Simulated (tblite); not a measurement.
# BHBr2Cl− (SMILES Cl[BH-](Br)Br): GFN1-xTB (ddPCM ε = 20.7)

Aim: the energy difference between two shapes of BHBr2Cl− at GFN1-xTB (ddPCM ε = 20.7), from 2 runs. The job is set up through a Python script.

The results are computed with tblite 0.8.0.

6 further runs of the same task are left out: 6 set aside as unsound or not needed.

## 1. The structure to begin with

BHBr2Cl−: 5 atoms, total charge -1, spin state singlet. As SMILES, `Cl[BH-](Br)Br`. The coordinates come from a GFN2-xTB relaxation.

Bond lengths: Cl1–B2 1.885 Å, B2–Br3 2.002 Å, B2–Br4 2.002 Å, B2–H5 1.193 Å. Angles: Cl1–B2–Br3 110.0°, Cl1–B2–Br4 110.0°, Br3–B2–Br4 109.7°, Cl1–B2–H5 108.3°, Br3–B2–H5 109.4°, Br4–B2–H5 109.4°.

## 2. The response to a field at GFN1-xTB (ddPCM ε = 20.7)

File run.py:

```python
import json
import numpy as np
from tblite.interface import Calculator
from tblite.library import ffi

symbols = ["Cl", "B", "Br", "Br", "H"]
numbers = np.array([17, 5, 35, 35, 1])
positions = np.array([
    [-1.277730, 0.103960, 1.350610],
    [-0.039700, -0.132190, -0.050430],
    [1.826610, -0.104940, 0.672240],
    [-0.258040, 1.321650, -1.409340],
    [-0.251150, -1.188490, -0.563090],
]) / 0.52917721

def dipole(field):
    xtb = Calculator("GFN1-xTB", numbers, positions, charge=-1, uhf=0)
    xtb.set("verbosity", 0)
    xtb.set("accuracy", 0.01)
    xtb.add("ddX-solvation", 20.7, "pcm")
    xtb.add("electric-field", ffi.new("double[3]", list(field)))
    return xtb.singlepoint()

F = 0.002  # field step, atomic units
res = dipole([0.0, 0.0, 0.0])
alpha = np.array([(dipole(F * v).get('dipole') - dipole(-F * v).get('dipole')) / (2 * F) for v in np.eye(3)])
print(f"E = {res.get('energy'):.8f} Eh")
print("polarizability tensor (bohr^3)")
for row in alpha:
    print("".join(f"{v:12.4f}" for v in row))
w = np.linalg.eigvalsh((alpha + alpha.T) / 2)
print("principal values", np.round(w, 3), " isotropic %.3f" % w.mean())
out = {k: np.asarray(res.get(k)).tolist() for k in ("energy", "gradient", "charges", "dipole", "orbital-energies", "orbital-occupations")}
out.update(symbols=symbols, positions=(positions * 0.529177210903).tolist(), alpha=alpha.tolist())
json.dump(out, open("results.json", "w"))
```

Run with:

```
$ python run.py
```

Output:

```text
E = -14.36779663 Eh
polarizability tensor (bohr^3)
    110.8350     -2.8190     -2.1236
     -2.8187     96.0918     -7.1456
     -2.1233     -7.1462    107.8604
principal values [ 92.082 110.637 112.068]  isotropic 104.929
```

Run time: 1.1 s. Hardware: 1 thread of Intel Xeon 6975P-C (Granite Rapids), shared host.

## 3. The distorted shape, same level

File job.py:

```python
import json
import numpy as np
from tblite.interface import Calculator
from tblite.library import ffi

symbols = ["Cl", "B", "Br", "Br", "H"]
numbers = np.array([17, 5, 35, 35, 1])
positions = np.array([
    [-1.253928, 0.091288, 1.411441],
    [-0.125548, -0.073502, -0.121386],
    [1.860876, -0.069471, 0.751198],
    [-0.292780, 1.353816, -1.430068],
    [-0.284843, -1.147567, -0.513065],
]) / 0.529177210903

def dipole(field):
    xtb = Calculator("GFN1-xTB", numbers, positions, charge=-1, uhf=0)
    xtb.set("verbosity", 0)
    xtb.set("accuracy", 0.01)
    xtb.add("ddX-solvation", 20.7, "pcm")
    xtb.add("electric-field", ffi.new("double[3]", list(field)))
    return xtb.singlepoint()

F = 0.002  # field step, atomic units
wfn = dipole([0.0, 0.0, 0.0])
alpha = np.array([(dipole(F * v).get('dipole') - dipole(-F * v).get('dipole')) / (2 * F) for v in np.eye(3)])
print(f"E = {wfn.get('energy'):.8f} Eh")
print("polarizability tensor (bohr^3)")
for row in alpha:
    print("".join(f"{v:12.4f}" for v in row))
w = np.linalg.eigvalsh((alpha + alpha.T) / 2)
print("principal values", np.round(w, 3), " isotropic %.3f" % w.mean())
out = {k: np.asarray(wfn.get(k)).tolist() for k in ("energy", "gradient", "charges", "dipole", "orbital-energies", "orbital-occupations")}
out.update(symbols=symbols, positions=(positions * 0.529177210903).tolist(), alpha=alpha.tolist())
json.dump(out, open("results.json", "w"))
```

Run with:

```
$ python job.py
```

Output:

```text
E = -14.36231324 Eh
polarizability tensor (bohr^3)
    113.0175     -2.5719     -0.5589
     -2.5719     95.8972     -8.4382
     -0.5583     -8.4389    110.9275
principal values [ 91.8   113.145 114.898]  isotropic 106.614
```

Run time: 1.1 s. Hardware: 1 thread of Intel Xeon 6975P-C (Granite Rapids), shared host.

## 4. Summary of results

Level: GFN1-xTB (ddPCM ε = 20.7).

```
                                   quantity         value
                  first shape: total energy  -14.36780 Eh
                   first shape: HOMO energy      -9.51 eV
                   first shape: LUMO energy      -4.07 eV
                 first shape: HOMO–LUMO gap       5.44 eV
      first shape: largest force on an atom    1.276 eV/Å
    first shape: mean static polarisability   104.9 bohr³
              distorted shape: total energy  -14.36231 Eh
               distorted shape: HOMO energy      -9.27 eV
               distorted shape: LUMO energy      -4.39 eV
             distorted shape: HOMO–LUMO gap       4.87 eV
  distorted shape: largest force on an atom    2.686 eV/Å
distorted shape: mean static polarisability   106.6 bohr³
     energy change with the atoms displaced      0.149 eV
```

In words: With the atoms displaced the energy rises by 0.15 eV (3.4 kcal/mol). The first shape isn't relaxed at this level, so the change isn't measured from a minimum. The largest force (first shape) is 1.28 eV/Å: the shape isn't a stationary point for this species at this level. Mulliken charges (first shape) run from -0.55 on Cl1 to +0.22 on B2. Mulliken charges (distorted shape) run from -0.56 on Cl1 to +0.21 on B2.
